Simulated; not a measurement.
# TlPd3: one candidate structure, part 3 of 3

Aim: relax TlPd3 from this start, A15 type (Pm-3n, No. 223), and see where it ends.

DFT PBE, scalar-relativistic, plane waves, PAW. The steps go on from the part before.

## 4. The relaxation

Contents of input.yaml:

```yaml
crystal:
  lattice:
    - [5.1953750203, 0.0, 0.0]
    - [0.0, 5.1953750203, 0.0]
    - [0.0, 0.0, 5.1953750203]
  atoms:
    - { symbol: Tl, position: [0.0, 0.0, 0.0] }
    - { symbol: Tl, position: [0.5, 0.5, 0.5] }
    - { symbol: Pd, position: [0.0, 0.5, 0.25] }
    - { symbol: Pd, position: [0.0, 0.5, 0.75] }
    - { symbol: Pd, position: [0.25, 0.0, 0.5] }
    - { symbol: Pd, position: [0.75, 0.0, 0.5] }
    - { symbol: Pd, position: [0.5, 0.75, 0.0] }
    - { symbol: Pd, position: [0.5, 0.25, 0.0] }
basis:
  ecutwfc: 420
kpoints:
  mp_grid: { grid: [8, 8, 8] }
hamiltonian:
  xc: pbe
scf:
  occupations: { method: gaussian, width: 0.1 }
output:
  forces: true
  stress: true
  eigenvalues: true
relax:
  adjacent_minimum: "off"
  f_tol: 0.01
  max_steps: 80
  cell: { stress_tol: 0.05 }
```

Launch:

```console
$ dft run input.yaml --threads 1 --pin off --max-ram 2560MiB --backend cpu --events-out ev --progress --plain --runs-dir out
```

Output:

```text
Warning: RAYON_NUM_THREADS=1 ignored (pool sized by the plan → 1); use --threads N
Engine: dft, aarch64-unknown-linux-gnu
Pseudopotentials: kind: paw
Pseudopotential: Tl, paw, valence charge 13, recommended cutoff 420 eV (normal), Tl.paw
Pseudopotential: Pd, paw, valence charge 18, recommended cutoff 420 eV (normal), Pd.paw
Functional definition: PBE
  parameter kappa = 0.804
  parameter beta = 0.06672455060314922
  exchange = pbe_x(kappa = kappa, mu = beta*pi^2/3)
  correlation = pbe_c(beta = beta)
Crystal: 8 atoms, lattice volume = 140.233 Å³
Basis set: ecut = 420 eV, 2777 PW (Γ), exchange–correlation on 72×72×72 points (8 copies of the dense FFT grid, shifted against one another)
Bands: 81, of which v1, the nominal top of the filled ones, is band 67 counted from 1 (66 counted from 0)
Symmetry: 48 space group operations
Space group: Pm-3n (ITA 223), of the structure as read, at distance tolerance 5.2e-5 Å
k-points: 35 of 512
Non-local potential: Tl, projectors of the file, l = 0: 2, l = 1: 2, l = 2: 2, l = 3: 1
Non-local potential: Pd, projectors of the file, l = 0: 2, l = 1: 2, l = 2: 2, l = 3: 1
PAW form: soft (Blöchl's): semilocal exchange-correlation on the pseudo side does not see the compensation charge
PAW one-centre angular grid: Tl, 590 points (default); XC on 64 Gauss nodes
PAW one-centre angular grid: Pd, 590 points (default); XC on 64 Gauss nodes
Initial density: superposition of atomic densities (neutral atoms: chi_scale 0, normalization atom), corrected by the library's trained network
Initial wavefunctions: pseudopotential atomic-orbital guess
Functional: x = pbe(κ = 0.804, μ = 0.2195149727645171), c = pbe(β = 0.06672455060314922)
SCF iter   1: F=—  HF=-64725.752032 eV  |F-HF|=—  |Δ(HF+E_count)|=         —  Δρ=7.19e-3  dr2=4.69e-2  ethr=1.77e-3  ⟨swp⟩=5.2  Hψ=10090  notcnv=0  defer=77
preconditioner: auto → Kerker (q_TF=auto, 2.708 Å⁻¹)  [metal: Δε(μ)=0.074 eV  Ē_g=9.932 eV  σ=0.100 eV  W_gap=0.38  n_scr=56 (ndim 8)  ℏωp=29.1 eV  f_vac=0.000  D(μ)=2.31/eV (n_scr^D=18)]
SCF iter   2: F=—  HF=-64725.743825 eV  |F-HF|=—  |Δ(HF+E_count)|=   8.21e-3  Δρ=3.22e-3  dr2=1.00e-2  ethr=3.50e-5  ⟨swp⟩=1.1  Hψ=3295  notcnv=0  defer=85
SCF iter   3: F=—  HF=-64725.741582 eV  |F-HF|=—  |Δ(HF+E_count)|=   2.24e-3  Δρ=5.38e-4  dr2=6.01e-4  ethr=7.48e-6  ⟨swp⟩=2.2  Hψ=3872  notcnv=0  defer=85
SCF iter   4: F=—  HF=-64725.741477 eV  |F-HF|=—  |Δ(HF+E_count)|=   1.05e-4  Δρ=1.57e-4  dr2=4.47e-5  ethr=4.49e-7  ⟨swp⟩=2.0  Hψ=3565  notcnv=0  defer=85
SCF iter   5: F=—  HF=-64725.741525 eV  |F-HF|=—  |Δ(HF+E_count)|=   4.82e-5  Δρ=3.39e-5  dr2=1.78e-6  ethr=3.34e-8  ⟨swp⟩=2.1  Hψ=3884  notcnv=0  defer=85
SCF iter   6: F=—  HF=-64725.741525 eV  |F-HF|=—  |Δ(HF+E_count)|=   2.91e-7  Δρ=8.75e-6  dr2=1.42e-7  ethr=1.33e-9  ⟨swp⟩=2.1  Hψ=3799  notcnv=0  defer=85
SCF iter   7: F=-64725.741525 eV  HF=-64725.741525 eV  |F-HF|=4.66e-10  |Δ(HF+E_count)|=   1.97e-8  Δρ=2.49e-6  dr2=7.83e-9  ethr=7.46e-11  ⟨swp⟩=8.1  Hψ=11035  notcnv=0
SCF 1 converged in 7 iterations: F = -64725.741525 eV  dr2 = 7.83e-9
relax step   1: F+E_penalty+E_count = -64725.74152474 eV  Δ(F+E_penalty+E_count) = +0.000e0 eV  max|allowed force component| = 3.397e-18 eV/Å  Δτ_max = 0.0000 Å  P = -0.116 GPa  Ω = 140.233 Å³  (7 SCF iters, dr2 threshold 1.00e-7 eV, accepted)
Crystal: 8 atoms, lattice volume = 139.912 Å³
Initial density: handed on by an earlier stage of this run
Initial wavefunctions: those handed on with the density
iter 1 solved again at ethr=7.64e-8 eV; its pass at ethr=3.10e-3 eV (dr2=1.02e-4 eV) is discarded
SCF iter   1: F=—  HF=-64725.741554 eV  |F-HF|=—  |Δ(HF+E_count)|=         —  Δρ=2.64e-4  dr2=1.47e-4  ethr=7.64e-8  ⟨swp⟩=2.1  Hψ=10445  notcnv=0
preconditioner: auto → Kerker (q_TF=auto, 2.709 Å⁻¹)  [metal: Δε(μ)=0.083 eV  Ē_g=9.941 eV  σ=0.100 eV  W_gap=0.43  n_scr=56 (ndim 8)  ℏωp=29.1 eV  f_vac=0.000  D(μ)=2.55/eV (n_scr^D=18)]
SCF iter   2: F=—  HF=-64725.741543 eV  |F-HF|=—  |Δ(HF+E_count)|=   1.05e-5  Δρ=1.37e-4  dr2=4.03e-5  ethr=7.64e-8  ⟨swp⟩=1.2  Hψ=2849  notcnv=0
SCF iter   3: F=—  HF=-64725.741599 eV  |F-HF|=—  |Δ(HF+E_count)|=   5.57e-5  Δρ=3.36e-5  dr2=2.98e-6  ethr=3.01e-8  ⟨swp⟩=1.3  Hψ=2859  notcnv=0
SCF iter   4: F=—  HF=-64725.741597 eV  |F-HF|=—  |Δ(HF+E_count)|=   1.69e-6  Δρ=8.21e-6  dr2=9.35e-8  ethr=2.23e-9  ⟨swp⟩=2.0  Hψ=3798  notcnv=0
iter 5 did not close the SCF: its close was put off for the readings that it lacked (scf_convergence_deferred on its scf_iter line)
SCF iter   5: F=-64725.741597 eV  HF=-64725.741597 eV  |F-HF|=1.53e-9  |Δ(HF+E_count)|=   1.76e-8  Δρ=1.76e-6  dr2=4.51e-9  ethr=6.98e-11  ⟨swp⟩=2.1  Hψ=3979  notcnv=0
SCF iter   6: F=-64725.741597 eV  HF=-64725.741597 eV  |F-HF|=4.37e-11  |Δ(HF+E_count)|=  7.86e-10  Δρ=4.68e-7  dr2=3.29e-10  ethr=3.36e-12  ⟨swp⟩=1.3  Hψ=7505  notcnv=0
SCF 2 converged in 6 iterations: F = -64725.741597 eV  dr2 = 3.29e-10
relax step   2: F+E_penalty+E_count = -64725.74159740 eV  Δ(F+E_penalty+E_count) = -7.266e-5 eV  max|allowed force component| = 1.814e-17 eV/Å  Δτ_max = 0.0000 Å  P = +0.169 GPa  Ω = 139.912 Å³  energy of the carried Pulay correction = +1.249e-4 eV  (6 SCF iters, dr2 threshold 3.34e-8 eV, rejected (line search))
Crystal: 8 atoms, lattice volume = 140.102 Å³
iter 1 solved again at ethr=2.62e-8 eV; its pass at ethr=3.10e-3 eV (dr2=3.51e-5 eV) is discarded
SCF iter   1: F=—  HF=-64725.741556 eV  |F-HF|=—  |Δ(HF+E_count)|=         —  Δρ=1.55e-4  dr2=5.13e-5  ethr=2.62e-8  ⟨swp⟩=2.0  Hψ=10516  notcnv=0
preconditioner: auto → Kerker (q_TF=auto, 2.708 Å⁻¹)  [metal: Δε(μ)=0.083 eV  Ē_g=9.931 eV  σ=0.100 eV  W_gap=0.43  n_scr=56 (ndim 8)  ℏωp=29.1 eV  f_vac=0.000  D(μ)=2.54/eV (n_scr^D=18)]
SCF iter   2: F=—  HF=-64725.741633 eV  |F-HF|=—  |Δ(HF+E_count)|=   7.62e-5  Δρ=8.08e-5  dr2=1.41e-5  ethr=2.62e-8  ⟨swp⟩=1.2  Hψ=2844  notcnv=0
SCF iter   3: F=—  HF=-64725.741629 eV  |F-HF|=—  |Δ(HF+E_count)|=   3.90e-6  Δρ=1.98e-5  dr2=1.06e-6  ethr=1.06e-8  ⟨swp⟩=1.3  Hψ=2854  notcnv=0
SCF iter   4: F=—  HF=-64725.741623 eV  |F-HF|=—  |Δ(HF+E_count)|=   5.65e-6  Δρ=4.93e-6  dr2=3.36e-8  ethr=7.88e-10  ⟨swp⟩=2.0  Hψ=3802  notcnv=0
SCF iter   5: F=—  HF=-64725.741623 eV  |F-HF|=—  |Δ(HF+E_count)|=   6.34e-9  Δρ=1.03e-6  dr2=1.54e-9  ethr=2.51e-11  ⟨swp⟩=2.0  Hψ=3912  notcnv=0
SCF iter   6: F=—  HF=-64725.741623 eV  |F-HF|=—  |Δ(HF+E_count)|=  2.76e-10  Δρ=2.85e-7  dr2=1.23e-10  ethr=1.15e-12  ⟨swp⟩=2.7  Hψ=4349  notcnv=0
SCF iter   7: F=-64725.741623 eV  HF=-64725.741623 eV  |F-HF|=0.00e0  |Δ(HF+E_count)|=  4.37e-11  Δρ=6.11e-8  dr2=3.89e-12  ethr=1.00e-12  ⟨swp⟩=4.0  Hψ=8186  notcnv=0
SCF 3 converged in 7 iterations: F = -64725.741623 eV  dr2 = 3.89e-12
relax step   3: F+E_penalty+E_count = -64725.74162302 eV  Δ(F+E_penalty+E_count) = -9.828e-5 eV  max|allowed force component| = 2.313e-17 eV/Å  Δτ_max = 0.0000 Å  P = -0.000 GPa  Ω = 140.102 Å³  energy of the carried Pulay correction = +5.085e-5 eV  (7 SCF iters, accepted)
Initial wavefunctions: pseudopotential atomic-orbital guess (no wavefunctions were taken with the density)
iter 1 solved again at ethr=1.15e-8 eV; its pass at ethr=3.10e-3 eV (dr2=1.54e-5 eV) is discarded
SCF iter   1: F=—  HF=-64725.741509 eV  |F-HF|=—  |Δ(HF+E_count)|=         —  Δρ=2.12e-6  dr2=1.13e-9  ethr=1.15e-8  ⟨swp⟩=3.6  Hψ=17719  notcnv=0
preconditioner: auto → Kerker (q_TF=auto, 2.708 Å⁻¹)  [metal: Δε(μ)=0.083 eV  Ē_g=9.931 eV  σ=0.100 eV  W_gap=0.43  n_scr=56 (ndim 8)  ℏωp=29.1 eV  f_vac=0.000  D(μ)=2.55/eV (n_scr^D=18)]
SCF iter   2: F=—  HF=-64725.741579 eV  |F-HF|=—  |Δ(HF+E_count)|=   7.02e-5  Δρ=9.55e-7  dr2=2.01e-10  ethr=1.00e-12  ⟨swp⟩=3.1  Hψ=6881  notcnv=0
iter 3 did not close the SCF: its close was put off for the readings that it lacked (scf_convergence_deferred on its scf_iter line)
SCF iter   3: F=-64725.741579 eV  HF=-64725.741579 eV  |F-HF|=2.18e-11  |Δ(HF+E_count)|=  1.67e-10  Δρ=3.69e-7  dr2=3.08e-11  ethr=1.00e-12  ⟨swp⟩=1.0  Hψ=2835  notcnv=0
iter 4 did not close the SCF: its close was put off for the readings that it lacked (scf_convergence_deferred on its scf_iter line)
SCF iter   4: F=-64725.741579 eV  HF=-64725.741579 eV  |F-HF|=0.00e0  |Δ(HF+E_count)|=  5.09e-11  Δρ=5.50e-8  dr2=1.67e-12  ethr=1.00e-12  ⟨swp⟩=1.0  Hψ=2835  notcnv=0
iter 5 did not close the SCF: its close was put off for the readings that it lacked (scf_convergence_deferred on its scf_iter line)
SCF iter   5: F=-64725.741579 eV  HF=-64725.741579 eV  |F-HF|=1.46e-11  |Δ(HF+E_count)|=    0.00e0  Δρ=9.37e-9  dr2=1.90e-13  ethr=1.00e-12  ⟨swp⟩=1.0  Hψ=2835  notcnv=0
iter 6 did not close the SCF: its close was put off for the readings that it lacked (scf_convergence_deferred on its scf_iter line)
SCF iter   6: F=-64725.741579 eV  HF=-64725.741579 eV  |F-HF|=2.91e-11  |Δ(HF+E_count)|=    0.00e0  Δρ=4.25e-9  dr2=2.83e-14  ethr=1.00e-12  ⟨swp⟩=1.0  Hψ=2835  notcnv=0
SCF iter   7: F=-64725.741579 eV  HF=-64725.741579 eV  |F-HF|=7.28e-12  |Δ(HF+E_count)|=    0.00e0  Δρ=1.32e-9  dr2=1.08e-15  ethr=1.00e-12  ⟨swp⟩=1.2  Hψ=5922  notcnv=0
SCF 4 converged in 7 iterations: F = -64725.741579 eV  dr2 = 1.08e-15
relax step   4: F+E_penalty+E_count = -64725.74157908 eV  Δ(F+E_penalty+E_count) = +4.395e-5 eV  max|allowed force component| = 2.212e-17 eV/Å  Δτ_max = 0.0000 Å  P = -0.000 GPa  Ω = 140.102 Å³  stress off target by 1.10e-4 GPa  SCF on the basis re-selected at this cell (its energy is not comparable with the rows above)  (7 SCF iters)
basis re-selected at this cell: Δ(F+E_penalty+E_count) = +4.395e-5 eV, ΔP = +0.000 GPa vs the last step (what re-selecting the basis moved, of the pressure what is left beyond the Pulay correction that the steps carried, after the strain that the cell walked since its last selection, with what the two solves' SCF thresholds leave and, on support functions, any second-order correction that the steps lacked; it is no measure of the basis error at this ecutwfc). This SCF's stress stands 1.10e-4 GPa from its target on what of the cell is left free (relax.cell.stress_tol is 5.00e-2 GPa) and its largest allowed force component is 2.21e-17 eV/Å (relax.f_tol is 1.00e-2 eV/Å): within both
SCF converged after 7 iterations
Free energy (F): -64725.741579 eV
Harris-Foulkes:  -64725.741579 eV  (|F-HF|=7.28e-12)
Internal energy: -64725.728845 eV  (E = F + TS)
E sigma→0 (E₀):  -64725.735212 eV
Entropy (-TS):   -0.012734 eV (-1.592 meV/atom)
Fermi energy:    16.655596 eV
--- Per-component energies (eV) ---
  E_band       = -943.849520
  E_kinetic    = 3765.763768
  E_local      = -13513.507945  (includes V_loc(G=0)·N_el)
  E_nonlocal   = 1945.176561
  E_hartree    = 5478.094078
  E_xc         = -1468.257018
  E_vxc        = -1548.190343  (∫ρ·V_xc dr)
  E_paw        = -42847.659924  (= ΣΔE_a)
  E_vpaw       = -2549.280858  (= ΣTr[D̂ρ^β])
  E_aug_tail   = 0.001140  (compensation charges beyond the density's cutoff)
  E_ewald      = -18085.339506
  E_smearing   = -0.012734  (= −TS)
  E_closure    = -0.000000  (closes the sum)
  Σ components = -64725.741579   (vs F -64725.741579, Δ=0.00e0)
--- Forces (eV/Å), atoms counted from 1 ---
  atom   1  Tl     0.00000000     0.00000000     0.00000000
  atom   2  Tl    -0.00000000     0.00000000     0.00000000
  atom   3  Pd     0.00000000     0.00000000     0.00000000
  atom   4  Pd    -0.00000000    -0.00000000    -0.00000000
  atom   5  Pd     0.00000000     0.00000000    -0.00000000
  atom   6  Pd    -0.00000000    -0.00000000     0.00000000
  atom   7  Pd     0.00000000     0.00000000     0.00000000
  atom   8  Pd    -0.00000000    -0.00000000    -0.00000000
  max |Σ_I F_I| component: 1.16e-18 eV/Å
--- Stress (GPa, compression-positive) ---
       -0.000110      -0.000000       0.000000
       -0.000000      -0.000110       0.000000
        0.000000       0.000000      -0.000110
  P = ⅓ Tr σ = -0.0001 GPa (-0.001 kbar)
--- Band table (eV; the first three rows and the last of 35) ---
  k-point 0: bands = ["-67.0492", "-67.0424", "-67.0424", "-67.0050", "-67.0050", "-67.0050", "-33.0132", "-33.0132", "-32.9910", "-32.8236", "-32.8236", "-32.8236", "-32.7698", "-32.7698", "-32.7698", "-32.7641", "-32.7641", "-32.7641", "-32.7487", "-32.7487", "-32.7487", "-32.6059", "-32.6059", "-32.6059", "5.2974", "5.2974", "5.3592", "5.3592", "5.3673", "5.3673", "5.3673", "5.4655", "5.4655", "5.4655", "7.7938", "9.7543", "12.5735", "12.5735", "12.6230", "12.6230", "12.6230", "12.6785", "13.0238", "13.0238", "13.0238", "13.6297", "14.2296", "14.2296", "14.2296", "14.3370", "14.3370", "14.3370", "14.3772", "14.3772", "15.2515", "15.2515", "15.2515", "15.7466", "15.7466", "16.0559", "16.0559", "16.0559", "16.0709", "16.0709", "16.0709", "17.3724", "17.9751", "17.9751", "17.9751", "18.4819", "18.4819", "19.7018", "22.2304", "22.2304", "22.2304", "23.6204", "23.6204", "24.4520", "24.4520", "24.4520", "25.1767"]
  k-point 1: bands = ["-67.0485", "-67.0425", "-67.0413", "-67.0065", "-67.0050", "-67.0050", "-33.0128", "-33.0061", "-32.9839", "-32.8230", "-32.8230", "-32.8214", "-32.7723", "-32.7723", "-32.7718", "-32.7635", "-32.7613", "-32.7613", "-32.7496", "-32.7496", "-32.7493", "-32.6213", "-32.6059", "-32.6059", "5.2982", "5.3025", "5.3565", "5.3593", "5.3671", "5.3671", "5.3705", "5.4584", "5.4584", "5.4611", "7.8824", "9.7164", "12.5176", "12.5283", "12.6596", "12.6596", "12.7478", "12.7621", "13.0273", "13.0630", "13.0630", "13.6665", "13.9394", "14.0180", "14.0180", "14.3288", "14.4080", "14.4438", "14.5507", "14.5507", "15.2556", "15.2556", "15.2558", "15.6866", "15.7057", "16.0450", "16.0450", "16.0552", "16.0552", "16.0829", "16.1064", "16.9229", "17.7110", "17.9700", "17.9700", "18.3987", "19.4630", "19.6054", "21.8298", "21.8298", "22.1114", "22.8672", "24.2617", "24.4391", "24.4391", "24.5525", "25.7698"]
  k-point 2: bands = ["-67.0473", "-67.0431", "-67.0378", "-67.0108", "-67.0050", "-67.0050", "-33.0115", "-33.0029", "-32.9464", "-32.8216", "-32.8216", "-32.8152", "-32.7774", "-32.7753", "-32.7753", "-32.7618", "-32.7579", "-32.7579", "-32.7513", "-32.7513", "-32.7510", "-32.6653", "-32.6059", "-32.6059", "5.3014", "5.3154", "5.3488", "5.3587", "5.3664", "5.3664", "5.3798", "5.4415", "5.4415", "5.4491", "8.1383", "9.5915", "12.2970", "12.3985", "12.7582", "12.7582", "12.9891", "13.1165", "13.1324", "13.1353", "13.1353", "13.4789", "13.7700", "13.8760", "13.8760", "14.2947", "14.4444", "14.4587", "14.6421", "14.6421", "15.2244", "15.2842", "15.2842", "15.5751", "15.6185", "16.0088", "16.0088", "16.1150", "16.1150", "16.1338", "16.1612", "16.2019", "17.6008", "17.9226", "17.9226", "18.0510", "19.6250", "20.7006", "21.1018", "21.1018", "22.2004", "22.2072", "24.5759", "24.5759", "24.8435", "25.5350", "25.5581"]
  k-point 34: bands = ["-67.0248", "-67.0248", "-67.0248", "-67.0248", "-67.0248", "-67.0248", "-32.8140", "-32.8140", "-32.8140", "-32.8140", "-32.8140", "-32.8140", "-32.8082", "-32.8082", "-32.7699", "-32.7699", "-32.7699", "-32.7699", "-32.7699", "-32.7699", "-32.7616", "-32.7616", "-32.7616", "-32.7616", "5.3482", "5.3482", "5.3482", "5.3482", "5.3583", "5.3583", "5.3583", "5.3583", "5.3583", "5.3583", "9.7226", "9.7226", "13.1303", "13.1303", "13.1303", "13.1303", "13.1303", "13.1303", "13.7909", "13.7909", "13.7909", "13.7909", "13.7909", "13.7909", "14.3701", "14.3701", "14.3701", "14.3701", "14.3701", "14.3701", "14.6501", "14.6501", "14.6501", "14.6501", "15.4192", "15.4192", "15.4192", "15.4192", "15.4192", "15.4192", "16.3966", "16.3966", "16.5650", "16.5650", "16.5650", "16.5650", "16.5650", "16.5650", "25.0625", "25.0625", "26.7933", "26.7933", "26.7933", "26.7933", "26.7933", "26.7933", "28.1991"]
--- Relaxed structure (3 steps of the walk, 2 accepted, 1 SCFs on fresh bases) ---
  F+E_penalty+E_count = -64725.74157908 eV   max|allowed force component| = 2.212e-17 eV/Å   (the final SCF, on the basis selected at the relaxed cell)
  cell:  # Å, volume = 140.1024 Å³
    - [5.193759536970328, 0.0, 0.0]
    - [1.6049416203226965e-35, 5.193759536970328, 1.6049416203226965e-35]
    - [-1.6049416203226965e-35, 1.6049416203226965e-35, 5.193759536970328]
  atoms:
    - { symbol: Tl, position: [1.104138278680318e-36, 1.4510669728011822e-36, 7.240251007739795e-38] }
    - { symbol: Tl, position: [0.5, 0.5, 0.5] }
    - { symbol: Pd, position: [-2.8538656055507665e-36, 0.5, 0.25] }
    - { symbol: Pd, position: [-2.9021339456023648e-36, 0.5, 0.75] }
    - { symbol: Pd, position: [0.25, 1.0694454092682311e-35, 0.5] }
    - { symbol: Pd, position: [0.75, -7.840588487131546e-36, 0.5] }
    - { symbol: Pd, position: [0.5, 0.75, -1.2067085012899633e-37] }
    - { symbol: Pd, position: [0.5, 0.25, -1.206708501289965e-37] }
```

It took 71 s on 1 thread of Arm Neoverse V2, shared host; peak memory 0.57 GiB.

Step by step:

```
step  E - E(step 1) (eV/cell)  largest force component (eV/Å)  pressure (GPa)  volume (Å³)
   1                   0.0000                          0.0000           -0.12       140.23
   2                  -0.0001                          0.0000            0.17       139.91
   3                  -0.0001                          0.0000            0.00       140.10
   4                  -0.0001                          0.0000            0.00       140.10
```

Step 1 is the start. Step 4 repeats the geometry before it on a plane-wave basis chosen anew for that cell, so its energy need not be comparable with the rows above. Step 2 was tried and not accepted.

|  | before | after | change |
| --- | --- | --- | --- |
| a (Å) | 5.195 | 5.194 | 0.0 % |
| b (Å) | 5.195 | 5.194 | 0.0 % |
| c (Å) | 5.195 | 5.194 | 0.0 % |
| volume (Å³/atom) | 17.53 | 17.51 | -0.1 % |
| shortest distance (Å) | 2.598 | 2.597 | 0.0 % |
| space group (0.01 Å) | Pm-3n | Pm-3n | same |

Forces and stress were held to the start's 48 operations: a distortion of lower symmetry was not tested.

## 5. Changing settings: xc_grid 4

Changes to input.yaml since step 4:

```diff
@@ -2,5 +2,5 @@
   lattice:
-    - [5.1953750203, 0.0, 0.0]
-    - [0.0, 5.1953750203, 0.0]
-    - [0.0, 0.0, 5.1953750203]
+    - [5.193759537, 0.0, 0.0]
+    - [0.0, 5.193759537, 0.0]
+    - [0.0, 0.0, 5.193759537]
   atoms:
@@ -16,2 +16,3 @@
   ecutwfc: 420
+  xc_grid: 4
 kpoints:
@@ -24,8 +25,3 @@
   forces: true
+  eigenvalues: true
   stress: true
-  eigenvalues: true
-relax:
-  adjacent_minimum: "off"
-  f_tol: 0.01
-  max_steps: 80
-  cell: { stress_tol: 0.05 }
```

Launch:

```console
$ dft run input.yaml --threads 1 --pin off --max-ram 2560MiB --backend cpu --events-out ev --progress --plain --runs-dir out
```

Output, cut to the lines that bear on the results:

```text
Warning: RAYON_NUM_THREADS=1 ignored (pool sized by the plan → 1); use --threads N
[...]
[... 4 set-up lines as earlier in the session ...]
[...]
Crystal: 8 atoms, lattice volume = 140.102 Å³
[...]
  atom   5  Pd     0.00000000     0.00000000     0.00000000
  atom   6  Pd    -0.00000000    -0.00000000    -0.00000000
  atom   7  Pd    -0.00000000    -0.00000000     0.00000000
  atom   8  Pd     0.00000000     0.00000000     0.00000000
[...]
--- Stress (GPa, compression-positive) ---
       -0.000021       0.000000       0.000000
        0.000000      -0.000021       0.000000
        0.000000       0.000000      -0.000021
  P = ⅓ Tr σ = -0.0000 GPa (-0.000 kbar)
--- Band table (eV; the first three rows and the last of 35) ---
[...]
```

It took 16 s on 1 thread of Arm Neoverse V2, shared host; peak memory 0.65 GiB.

| run | ending | energy change | pressure (GPa) | gap (eV) | force (eV/Å) | cycles | time |
| --- | --- | --- | --- | --- | --- | --- | --- |
| step 4 | converged | 0 | 0.0 | 0.00 | 0.00 | - | 71 s |
| variant | converged | 0.0 meV/atom | 0.0 | 0.00 | 0.00 | 7 | 16 s |

Changing the numerical grids hardly moves the energy: 0.0 meV/atom.

## 6. Results

What follows sums up all 3 parts. Changes of volume or cell count from the first structure of part 1.

Formation energies count from the elements, computed with the same settings in runs not shown here.

```
                          quantity                                                                      value
                              cell  a = 5.194 Å, b = 5.194 Å, c = 5.194 Å, α = 90.00°, β = 90.00°, γ = 90.00°
                       space group                                                            Pm-3n (No. 223)
                            volume                                                              17.51 Å³/atom
                   gap on the mesh                                                               none (metal)
formation energy from the elements                                                             -0.041 eV/atom
```

What this shows: The space group stayed Pm-3n, and from the first guess the volume went from 16.93 to 17.51 Å³/atom. With -0.04 eV/atom it lies under the elements, which doesn't yet make it stable against other compounds of them. Spin-orbit coupling is left out for Tl.
